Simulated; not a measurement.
**Manganese, dhcp under revPBE: ground state and equation of state**

Aim: take manganese in the dhcp structure, relax it, solve it on a dense k-mesh, then scale the cell to 7 volumes from 88 to 112 % of the relaxed one and try a fit of the equation of state. Spin polarisation is left out, though the real metal is magnetic, so this state lies above the ground state. The k-meshes are 14×14×4 for the relaxation; 19×19×5 for the dense run; 16×16×5 for the volumes.

Method: DFT revPBE, plane waves (420 eV) with PAW, scalar-relativistic; PBE-made PAW files.

### Step 1. The starting structure

It takes space group P6_3/mmc (No. 194, hexagonal). The conventional cell has a = 2.552 Å, b = 2.552 Å, c = 8.334 Å, α = 90.00°, β = 90.00°, γ = 120.00°. Mn (site symmetry -3m) is surrounded by 12 Mn at 2.55 Å. Mn (site symmetry -6m2) has 12 Mn at 2.55 Å as nearest neighbours.

Coordinates:

```cif
data_structure
_symmetry_space_group_name_H-M 'P6_3/mmc'
_symmetry_Int_Tables_number 194
_cell_length_a 2.5518
_cell_length_b 2.5518
_cell_length_c 8.3341
_cell_angle_alpha 90.000
_cell_angle_beta 90.000
_cell_angle_gamma 120.000
_cell_volume 47.00
loop_
_atom_site_label
_atom_site_type_symbol
_atom_site_symmetry_multiplicity
_atom_site_Wyckoff_symbol
_atom_site_fract_x
_atom_site_fract_y
_atom_site_fract_z
_atom_site_occupancy
Mn1 Mn 2 a 0.00000 0.00000 0.00000 1
Mn2 Mn 2 c 0.33333 0.66667 0.25000 1
```

### Step 2. Relaxation of the cell

File input.yaml:

```yaml
crystal:
  lattice:
    - [2.5517868831, 0.0, 0.0]
    - [-1.2758934415, 2.2099122658, 0.0]
    - [0.0, 0.0, 8.3341359602]
  atoms:
    - { symbol: Mn, position: [0.0, 0.0, 0.0] }
    - { symbol: Mn, position: [0.0, 0.0, 0.5] }
    - { symbol: Mn, position: [0.3333333333, 0.6666666667, 0.25] }
    - { symbol: Mn, position: [0.6666666667, 0.3333333333, 0.75] }
hamiltonian:
  xc: revpbe
  pseudopotentials:
    kind: paw
    paw:
      Mn: "pseudopotentials/Mn.paw"
basis:
  ecutwfc: 420
  fft_grid_basis: typed
kpoints:
  mp_grid: { grid: [14, 14, 4], shift: [0, 0, 0] }
magnetization:
  spin_polarized: false
scf:
  occupations: { method: fermi_dirac, width: 0.1 }
relax:
  max_steps: 60
  f_tol: 0.01
  cell: {}
output:
  write_density: true
  write_potential: true
  elf: true
  volumetric_format: npy
```

The program printed, cut to the lines that bear on the results:

```text
Warning: RAYON_NUM_THREADS=2 ignored (pool sized by the plan → 2); use --threads N
[...]
Pseudopotentials: kind: paw
Pseudopotential: Mn, paw, valence charge 15, recommended cutoff 420 eV (normal), <dir>
Functional definition: revPBE
[...]
Crystal: 4 atoms, lattice volume = 46.998 Å³
Basis set: ecut = 420 eV, 945 PW (Γ), exchange–correlation on 36×36×120 points (8 copies of the dense FFT grid, shifted against one another)
Bands: 36, of which v1, the nominal top of the filled ones, is band 30 counted from 1 (29 counted from 0)
Symmetry: 24 space group operations
Space group: P63/mmc (ITA 194), of the structure as read, at distance tolerance 3.6e-5 Å
k-points: 72 of 784
[...]
SCF iter   1: F=—  HF=-15608.118601 eV  |F-HF|=—  |Δ(HF+E_count)|=         —  Δρ=1.10e-2  dr2=2.91e-2  ethr=1.77e-3  ⟨swp⟩=5.1  Hψ=16686  notcnv=0  defer=1
[...]
relax step   1: F+E_penalty+E_count = -15608.11666510 eV  Δ(F+E_penalty+E_count) = +0.000e0 eV  max|allowed force component| = 1.041e-17 eV/Å  Δτ_max = 0.0000 Å  P = -17.295 GPa  Ω = 46.998 Å³  (7 SCF iters, dr2 threshold 1.00e-7 eV, accepted)
[...]
relax step   5: F+E_penalty+E_count = -15608.32386204 eV  Δ(F+E_penalty+E_count) = -1.828e-6 eV  max|allowed force component| = 9.252e-18 eV/Å  Δτ_max = 0.0000 Å  P = +0.000 GPa  Ω = 43.509 Å³  energy of the carried Pulay correction = +1.209e-3 eV  (7 SCF iters, accepted)
[...]
SCF converged after 6 iterations
Free energy (F): -15608.322268 eV
[...]
E sigma→0 (E₀):  -15608.233070 eV
Entropy (-TS):   -0.178396 eV (-44.599 meV/atom)
Fermi energy:    20.068256 eV
[...]
--- Forces (eV/Å), atoms counted from 1 ---
  atom   1  Mn    -0.00000000     0.00000000    -0.00000000
  atom   2  Mn     0.00000000     0.00000000     0.00000000
  atom   3  Mn    -0.00000000     0.00000000     0.00000000
  atom   4  Mn    -0.00000000    -0.00000000    -0.00000000
[...]
--- Stress (GPa, compression-positive) ---
        0.036967       0.000000       0.000000
        0.000000       0.036967      -0.000000
        0.000000      -0.000000       0.038280
  P = ⅓ Tr σ = 0.0374 GPa (0.374 kbar)
--- Band table (eV; the first three rows and the last of 72) ---
[...]
--- Relaxed structure (5 steps of the walk, 5 accepted, 1 SCFs on fresh bases) ---
  F+E_penalty+E_count = -15608.32226786 eV   max|allowed force component| = 4.337e-18 eV/Å   (the final SCF, on the basis selected at the relaxed cell)
  cell:  # Å, volume = 43.5087 Å³
    - [2.496778678830335, -2.824525866797399e-11, -5.9012902991090514e-34]
    - [-1.2483893393907064, 2.1622737635085407, 1.3781321297573578e-34]
    - [-1.7791028415677287e-33, 0.0, 8.059071440465784]
  atoms:
    - { symbol: Mn, position: [-2.9060294306311074e-33, -8.646875475971437e-35, 8.60567058189069e-36] }
    - { symbol: Mn, position: [-4.4101968962028436e-33, 3.9716619565243375e-35, 0.5] }
    - { symbol: Mn, position: [0.33333333333333326, 0.6666666666666665, 0.25] }
    - { symbol: Mn, position: [0.6666666666666667, 0.33333333333333326, 0.7499999999999999] }
```

It took 15 s on 2 threads of Intel Xeon 6975P-C (Granite Rapids), shared host; peak memory 0.45 GiB.

Relaxation path:

```tsv
step	energy change (meV/atom)	largest force (eV/Å)	pressure (GPa)	volume (Å³/atom)
1	0.00	0.0000	-17.30	11.750
2	-49.05	0.0000	-4.27	11.060
3	-51.75	0.0000	0.71	10.849
4	-51.80	0.0000	-0.01	10.878
5	-51.80	0.0000	0.00	10.877
6	-51.40	0.0000	0.04	10.877
```

Steps that repeat a cell are solved on a basis chosen anew, so their changes of energy are no gain of the relaxation.

Changes in the cell that was computed:

|  | before | after | change |
| --- | --- | --- | --- |
| a (Å) | 2.552 | 2.497 | -2.2 % |
| b (Å) | 2.552 | 2.497 | -2.2 % |
| c (Å) | 8.334 | 8.059 | -3.3 % |
| volume (Å³/atom) | 11.750 | 10.877 | -7.4 % |
| shortest distance (Å) | 2.552 | 2.477 | -2.9 % |
| space group (spins left aside) | P6_3/mmc | P6_3/mmc | same |

### Step 3. The energy on a finer k-mesh

File input.yaml:

```yaml
crystal:
  lattice:
    - [2.4967786788, 0.0, 0.0]
    - [-1.2483893394, 2.1622737635, 0.0]
    - [0.0, 0.0, 8.0590714405]
  atoms:
    - { symbol: Mn, position: [1.0, 1.0, 0.0] }
    - { symbol: Mn, position: [1.0, 0.0, 0.5] }
    - { symbol: Mn, position: [0.3333333333, 0.6666666667, 0.25] }
    - { symbol: Mn, position: [0.6666666667, 0.3333333333, 0.75] }
hamiltonian:
  xc: revpbe
  pseudopotentials:
    kind: paw
    paw:
      Mn: "pseudopotentials/Mn.paw"
basis:
  ecutwfc: 420
  fft_grid_basis: typed
kpoints:
  mp_grid: { grid: [19, 19, 5], shift: [0, 0, 0] }
magnetization:
  spin_polarized: false
scf:
  occupations: { method: fermi_dirac, width: 0.1 }
```

The program printed, cut to the lines that bear on the results:

```text
Warning: RAYON_NUM_THREADS=2 ignored (pool sized by the plan → 2); use --threads N
[...]
[... 3 set-up lines as earlier in the session ...]
[...]
Crystal: 4 atoms, lattice volume = 43.509 Å³
Basis set: ecut = 420 eV, 825 PW (Γ)
Bands: 36, of which v1, the nominal top of the filled ones, is band 30 counted from 1 (29 counted from 0)
[... 1 set-up line as earlier in the session ...]
Space group: P63/mmc (ITA 194), of the structure as read, at distance tolerance 3.5e-5 Å
k-points: 120 of 1805
[...]
SCF iter   1: F=—  HF=-15608.324744 eV  |F-HF|=—  |Δ(HF+E_count)|=         —  Δρ=1.06e-2  dr2=1.83e-2  ethr=1.77e-3  ⟨swp⟩=5.2  Hψ=28136  notcnv=0  defer=1
[...]
SCF iter   7: F=-15608.323190 eV  HF=-15608.323190 eV  |F-HF|=3.98e-10  |Δ(HF+E_count)|=   7.36e-9  Δρ=1.41e-6  dr2=4.06e-10  ethr=1.67e-10  ⟨swp⟩=2.0  Hψ=9115  notcnv=0
[...]
SCF converged after 7 iterations
Free energy (F): -15608.323190 eV
[...]
E sigma→0 (E₀):  -15608.234054 eV
Entropy (-TS):   -0.178273 eV (-44.568 meV/atom)
Fermi energy:    20.066080 eV
[...]
```

It took 2.8 s on 2 threads of Intel Xeon 6975P-C (Granite Rapids), shared host; peak memory 0.46 GiB.

### Step 4. Equation of state: 88 %

Edit input.yaml of step 3 so:

```diff
@@ -2,5 +2,5 @@
   lattice:
-    - [2.4967786788, 0.0, 0.0]
-    - [-1.2483893394, 2.1622737635, 0.0]
-    - [0.0, 0.0, 8.0590714405]
+    - [2.3926229881, 0.0, 0.0]
+    - [-1.196311494, 2.0720722894, 0.0]
+    - [0.0, 0.0, 7.7228789859]
   atoms:
@@ -20,3 +20,3 @@
 kpoints:
-  mp_grid: { grid: [19, 19, 5], shift: [0, 0, 0] }
+  mp_grid: { grid: [16, 16, 5], shift: [0, 0, 0] }
 magnetization:
@@ -25 +25,4 @@
   occupations: { method: fermi_dirac, width: 0.1 }
+  lower_state_search: "off"
+output:
+  stress: true
```

The program printed, cut to the lines that bear on the results:

```text
Warning: RAYON_NUM_THREADS=2 ignored (pool sized by the plan → 2); use --threads N
[...]
[... 3 set-up lines as earlier in the session ...]
[...]
Crystal: 4 atoms, lattice volume = 38.288 Å³
Basis set: ecut = 420 eV, 721 PW (Γ)
Bands: 36, of which v1, the nominal top of the filled ones, is band 30 counted from 1 (29 counted from 0)
[... 1 set-up line as earlier in the session ...]
Space group: P63/mmc (ITA 194), of the structure as read, at distance tolerance 3.4e-5 Å
k-points: 90 of 1280
[...]
SCF iter   1: F=—  HF=-15607.666455 eV  |F-HF|=—  |Δ(HF+E_count)|=         —  Δρ=1.45e-2  dr2=4.36e-2  ethr=1.77e-3  ⟨swp⟩=5.4  Hψ=22171  notcnv=0  defer=12
[...]
SCF iter   6: F=-15607.664894 eV  HF=-15607.664894 eV  |F-HF|=8.11e-9  |Δ(HF+E_count)|=   1.43e-7  Δρ=7.90e-6  dr2=1.33e-8  ethr=1.67e-10  ⟨swp⟩=5.3  Hψ=15296  notcnv=0
[...]
SCF converged after 6 iterations
Free energy (F): -15607.664894 eV
[...]
E sigma→0 (E₀):  -15607.591218 eV
Entropy (-TS):   -0.147350 eV (-36.838 meV/atom)
Fermi energy:    23.277440 eV
[...]
--- Stress (GPa, compression-positive) ---
       45.292991       0.000000       0.000000
       -0.000000      45.292991       0.000000
        0.000000       0.000000      45.190407
  P = ⅓ Tr σ = 45.2588 GPa (452.588 kbar)
```

It took 2.2 s on 2 threads of Intel Xeon 6975P-C (Granite Rapids), shared host; peak memory 0.42 GiB.

### Step 5. Equation of state: 92 %

Edit input.yaml of step 4 so:

```diff
@@ -2,5 +2,5 @@
   lattice:
-    - [2.3926229881, 0.0, 0.0]
-    - [-1.196311494, 2.0720722894, 0.0]
-    - [0.0, 0.0, 7.7228789859]
+    - [2.4283390446, 0.0, 0.0]
+    - [-1.2141695223, 2.1030033016, 0.0]
+    - [0.0, 0.0, 7.8381628327]
   atoms:
```

The program printed, cut to the lines that bear on the results:

```text
Warning: RAYON_NUM_THREADS=2 ignored (pool sized by the plan → 2); use --threads N
[...]
[... 3 set-up lines as earlier in the session ...]
[...]
Crystal: 4 atoms, lattice volume = 40.028 Å³
Basis set: ecut = 420 eV, 753 PW (Γ)
Bands: 36, of which v1, the nominal top of the filled ones, is band 30 counted from 1 (29 counted from 0)
[... 2 set-up lines as earlier in the session ...]
k-points: 90 of 1280
[...]
SCF iter   1: F=—  HF=-15608.054099 eV  |F-HF|=—  |Δ(HF+E_count)|=         —  Δρ=1.22e-2  dr2=2.52e-2  ethr=1.77e-3  ⟨swp⟩=5.2  Hψ=21734  notcnv=0  defer=1
[...]
SCF iter   7: F=-15608.052669 eV  HF=-15608.052669 eV  |F-HF|=8.00e-11  |Δ(HF+E_count)|=   1.70e-9  Δρ=1.19e-6  dr2=3.19e-10  ethr=1.67e-10  ⟨swp⟩=4.2  Hψ=12368  notcnv=0
[...]
SCF converged after 7 iterations
Free energy (F): -15608.052669 eV
[...]
E sigma→0 (E₀):  -15607.974113 eV
Entropy (-TS):   -0.157111 eV (-39.278 meV/atom)
Fermi energy:    22.116298 eV
[...]
--- Stress (GPa, compression-positive) ---
       26.816675      -0.000000       0.000000
        0.000000      26.816675      -0.000000
        0.000000      -0.000000      26.801079
  P = ⅓ Tr σ = 26.8115 GPa (268.115 kbar)
```

Wall time 2.4 s (2 threads of Intel Xeon 6975P-C (Granite Rapids), shared host); peak memory 0.43 GiB.

### Step 6. Equation of state: 96 %

Edit input.yaml of step 5 so:

```diff
@@ -2,5 +2,5 @@
   lattice:
-    - [2.4283390446, 0.0, 0.0]
-    - [-1.2141695223, 2.1030033016, 0.0]
-    - [0.0, 0.0, 7.8381628327]
+    - [2.4630342899, 0.0, 0.0]
+    - [-1.2315171449, 2.1330502654, 0.0]
+    - [0.0, 0.0, 7.9501517177]
   atoms:
```

The program printed, cut to the lines that bear on the results:

```text
Warning: RAYON_NUM_THREADS=2 ignored (pool sized by the plan → 2); use --threads N
[...]
[... 3 set-up lines as earlier in the session ...]
[...]
Crystal: 4 atoms, lattice volume = 41.768 Å³
Basis set: ecut = 420 eV, 777 PW (Γ)
Bands: 36, of which v1, the nominal top of the filled ones, is band 30 counted from 1 (29 counted from 0)
[... 2 set-up lines as earlier in the session ...]
k-points: 90 of 1280
[...]
SCF iter   1: F=—  HF=-15608.261862 eV  |F-HF|=—  |Δ(HF+E_count)|=         —  Δρ=1.10e-2  dr2=1.86e-2  ethr=1.77e-3  ⟨swp⟩=5.3  Hψ=21520  notcnv=0  defer=1
[...]
SCF iter   7: F=-15608.260390 eV  HF=-15608.260390 eV  |F-HF|=4.47e-10  |Δ(HF+E_count)|=   6.65e-9  Δρ=1.59e-6  dr2=4.54e-10  ethr=1.67e-10  ⟨swp⟩=3.7  Hψ=10010  notcnv=0
[...]
SCF converged after 7 iterations
Free energy (F): -15608.260390 eV
[...]
E sigma→0 (E₀):  -15608.176745 eV
Entropy (-TS):   -0.167292 eV (-41.823 meV/atom)
Fermi energy:    21.049446 eV
[...]
--- Stress (GPa, compression-positive) ---
       11.972259      -0.000000      -0.000000
       -0.000000      11.972259      -0.000000
       -0.000000      -0.000000      11.986700
  P = ⅓ Tr σ = 11.9771 GPa (119.771 kbar)
```

It took 2.9 s on 2 threads of Intel Xeon 6975P-C (Granite Rapids), shared host; peak memory 0.44 GiB.

### Step 7. Equation of state: 100 %

Edit input.yaml of step 6 so:

```diff
@@ -2,5 +2,5 @@
   lattice:
-    - [2.4630342899, 0.0, 0.0]
-    - [-1.2315171449, 2.1330502654, 0.0]
-    - [0.0, 0.0, 7.9501517177]
+    - [2.4967786788, 0.0, 0.0]
+    - [-1.2483893394, 2.1622737635, 0.0]
+    - [0.0, 0.0, 8.0590714405]
   atoms:
@@ -28 +28,5 @@
   stress: true
+  write_density: true
+  write_potential: true
+  elf: true
+  volumetric_format: npy
```

The program printed:

```text
Warning: RAYON_NUM_THREADS=2 ignored (pool sized by the plan → 2); use --threads N
Engine: dft, x86_64-unknown-linux-gnu
[... 3 set-up lines as earlier in the session ...]
  parameter kappa = 1.245
  parameter beta = 0.06672455060314922
  exchange = pbe_x(kappa = kappa, mu = beta*pi^2/3)
  correlation = pbe_c(beta = beta)
Crystal: 4 atoms, lattice volume = 43.509 Å³
Basis set: ecut = 420 eV, 825 PW (Γ)
Bands: 36, of which v1, the nominal top of the filled ones, is band 30 counted from 1 (29 counted from 0)
[... 2 set-up lines as earlier in the session ...]
k-points: 90 of 1280
Non-local potential: Mn, projectors of the file, l = 0: 3, l = 1: 2, l = 2: 3, l = 3: 1
PAW form: soft (Blöchl's): semilocal exchange-correlation on the pseudo side does not see the compensation charge
PAW frozen core: Mn, regenerated for the run's functional, and the local potential with it (the file was generated under x = pbe(κ = 0.804, μ = 0.2195149727645171), c = pbe(β = 0.06672455060314922))
PAW one-centre angular grid: Mn, 590 points (default); XC on 64 Gauss nodes
Initial density: superposition of atomic densities (neutral atoms: chi_scale 0, normalization atom), corrected by the library's trained network
Initial wavefunctions: pseudopotential atomic-orbital guess
Functional: x = revpbe(κ = 1.245, μ = 0.2195149727645171), c = pbe(β = 0.06672455060314922)
SCF iter   1: F=—  HF=-15608.324848 eV  |F-HF|=—  |Δ(HF+E_count)|=         —  Δρ=1.06e-2  dr2=1.83e-2  ethr=1.77e-3  ⟨swp⟩=5.2  Hψ=21133  notcnv=0
automatic band count: the SCF goes on with 42 bands, as 36 were too few: the levels above may hold too much charge
preconditioner: auto → none  [metal: Δε(μ)=0.006 eV  Ē_g=5.892 eV  σ=0.100 eV  W_gap=0.01  n_scr=6 (ndim 8)  ℏωp=29.8 eV  f_vac=0.000  D(μ)=5.27/eV (n_scr^D=66)  sad-step TF]
SCF iter   2: F=—  HF=-15608.323396 eV  |F-HF|=—  |Δ(HF+E_count)|=   1.45e-3  Δρ=4.96e-3  dr2=6.36e-3  ethr=3.05e-5  ⟨swp⟩=1.9  Hψ=4871  notcnv=0  defer=14
SCF iter   3: F=—  HF=-15608.323250 eV  |F-HF|=—  |Δ(HF+E_count)|=   1.46e-4  Δρ=2.24e-3  dr2=1.04e-3  ethr=1.06e-5  ⟨swp⟩=1.1  Hψ=3730  notcnv=0  defer=14
SCF iter   4: F=—  HF=-15608.323309 eV  |F-HF|=—  |Δ(HF+E_count)|=   5.89e-5  Δρ=7.64e-4  dr2=1.16e-4  ethr=1.73e-6  ⟨swp⟩=1.9  Hψ=5409  notcnv=0  defer=14
SCF iter   5: F=—  HF=-15608.323290 eV  |F-HF|=—  |Δ(HF+E_count)|=   1.83e-5  Δρ=7.80e-5  dr2=1.05e-6  ethr=1.94e-7  ⟨swp⟩=2.3  Hψ=5125  notcnv=0  defer=14
SCF iter   6: F=—  HF=-15608.323287 eV  |F-HF|=—  |Δ(HF+E_count)|=   3.48e-6  Δρ=1.90e-5  dr2=1.25e-7  ethr=1.67e-10  ⟨swp⟩=10.4  Hψ=26432  notcnv=0
SCF iter   7: F=-15608.323287 eV  HF=-15608.323287 eV  |F-HF|=4.29e-10  |Δ(HF+E_count)|=   7.86e-9  Δρ=1.51e-6  dr2=4.32e-10  ethr=1.67e-10  ⟨swp⟩=6.8  Hψ=19280  notcnv=0
SCF 1 converged in 7 iterations: F = -15608.323287 eV  dr2 = 4.32e-10
SCF converged after 7 iterations
Free energy (F): -15608.323287 eV
Harris-Foulkes:  -15608.323287 eV  (|F-HF|=4.29e-10)
Internal energy: -15608.145425 eV  (E = F + TS)
E sigma→0 (E₀):  -15608.234356 eV
Entropy (-TS):   -0.177861 eV (-44.465 meV/atom)
Fermi energy:    20.065909 eV
--- Per-component energies (eV) ---
  E_band       = -642.472480
  E_kinetic    = 1232.315330
  E_local      = -6295.711565  (includes V_loc(G=0)·N_el)
  E_nonlocal   = 942.821664
  E_hartree    = 2620.254933
  E_xc         = -463.001448
  E_vxc        = -592.861689  (∫ρ·V_xc dr)
  E_paw        = -5198.106079  (= ΣΔE_a)
  E_vpaw       = -1169.544660  (= ΣTr[D̂ρ^β])
  E_aug_tail   = -0.000034  (compensation charges beyond the density's cutoff)
  E_ewald      = -8446.576099
  E_core_change = -0.142127  (= ΣΔE_core)
  E_smearing   = -0.177861  (= −TS)
  E_closure    = -0.000000  (closes the sum)
  Σ components = -15608.323287   (vs F -15608.323287, Δ=0.00e0)
--- Stress (GPa, compression-positive) ---
        0.035031      -0.000000       0.000000
        0.000000       0.035031       0.000000
        0.000000       0.000000       0.043894
  P = ⅓ Tr σ = 0.0380 GPa (0.380 kbar)
--- Band table (eV; the first three rows and the last of 90) ---
  k-point 0: bands = ["-59.2689", "-59.2008", "-59.1816", "-59.1128", "-28.2735", "-27.9321", "-27.8695", "-27.6277", "-27.6277", "-27.5791", "-27.5791", "-27.5737", "-27.5737", "-27.5248", "-27.5248", "-27.5170", "11.8034", "14.0915", "14.1212", "15.6120", "18.4426", "18.4999", "18.8971", "18.8971", "18.9160", "18.9160", "19.0764", "19.3106", "19.3106", "19.3786", "19.3786", "20.3167", "20.3167", "20.6780", "20.7639", "20.7639", "21.1988", "21.1988", "21.7565", "21.7565", "29.1598", "36.4355"]
  k-point 1: bands = ["-59.2652", "-59.2170", "-59.1654", "-59.1166", "-28.2556", "-28.0208", "-27.7797", "-27.6252", "-27.6252", "-27.5925", "-27.5925", "-27.5603", "-27.5603", "-27.5359", "-27.5273", "-27.5273", "11.9104", "13.3789", "14.7864", "15.5941", "18.5431", "18.5963", "18.9228", "18.9228", "18.9456", "18.9456", "19.0316", "19.2647", "19.2647", "19.3291", "19.3291", "20.3737", "20.3737", "20.3760", "20.7318", "20.7318", "21.2602", "21.2602", "21.7097", "21.7097", "29.6372", "34.4906"]
  k-point 2: bands = ["-59.2544", "-59.2376", "-59.1445", "-59.1275", "-28.2036", "-28.1226", "-27.6752", "-27.6180", "-27.6180", "-27.6067", "-27.6067", "-27.5907", "-27.5460", "-27.5460", "-27.5346", "-27.5346", "12.2252", "12.7279", "15.2697", "15.5098", "18.7329", "18.9074", "18.9883", "18.9883", "18.9961", "19.0105", "19.0105", "19.1823", "19.1823", "19.2213", "19.2213", "19.6857", "20.5032", "20.5032", "20.6379", "20.6379", "21.4115", "21.4115", "21.5820", "21.5820", "30.8792", "32.5698"]
  k-point 89: bands = ["-59.0972", "-59.0967", "-59.0758", "-59.0753", "-28.1007", "-28.0922", "-28.0661", "-28.0267", "-27.9628", "-27.9530", "-27.9097", "-27.8933", "-27.7344", "-27.7246", "-27.6959", "-27.6631", "16.7567", "16.7683", "17.0898", "17.1207", "17.2933", "17.3024", "17.3554", "17.4060", "18.4458", "18.5026", "18.5712", "18.5818", "19.9733", "19.9936", "20.6388", "20.6862", "21.4867", "21.5799", "21.7621", "21.7640", "26.0956", "26.3356", "27.7645", "27.7884", "28.2741", "28.6806"]
```

It took 3.8 s on 2 threads of Intel Xeon 6975P-C (Granite Rapids), shared host; peak memory 0.44 GiB.

Density in a lattice plane of the grid's cell (edges 2.50 and 8.06 Å, at 0.000 of the third edge), which holds Mn.

Ten even steps from ' ' (0.30 e/Å³) to '@' (28.27 e/Å³):
```
--::          ::
                
                
                
                
                
                
                
==::          ::
@@++..      ..++
==::          ::
                
                
                
                
                
                
                
--::          ::
@@++..      ..++
```
Columns run along the first of these edges and rows up along the second, over one cell in 8 and 20 even steps from the bottom left corner. Atoms in the plane (fractional): Mn at (0.00, 0.00), Mn at (0.00, 0.50).

ELF in the same plane.

Ten even steps from '0' (0.18) to '9' (0.91):
```
75101015
10012100
22100012
32000002
21011101
32000002
22100012
10012100
75101015
98301038
75101015
10012100
22100012
32000002
21011101
32000002
22100012
10012100
75101015
98301038
```
Columns run along the first of these edges and rows up along the second, over one cell in 8 and 20 even steps from the bottom left corner. Atoms in the plane (fractional): Mn at (0.00, 0.00), Mn at (0.00, 0.50).

Both are smooth fields of the valence electrons: close to the nuclei they are not physical.

The highest ELF values outside the cores: 0.46 between the atoms, 1.5 Å from Mn.

(Continued in part 2 of 2.)
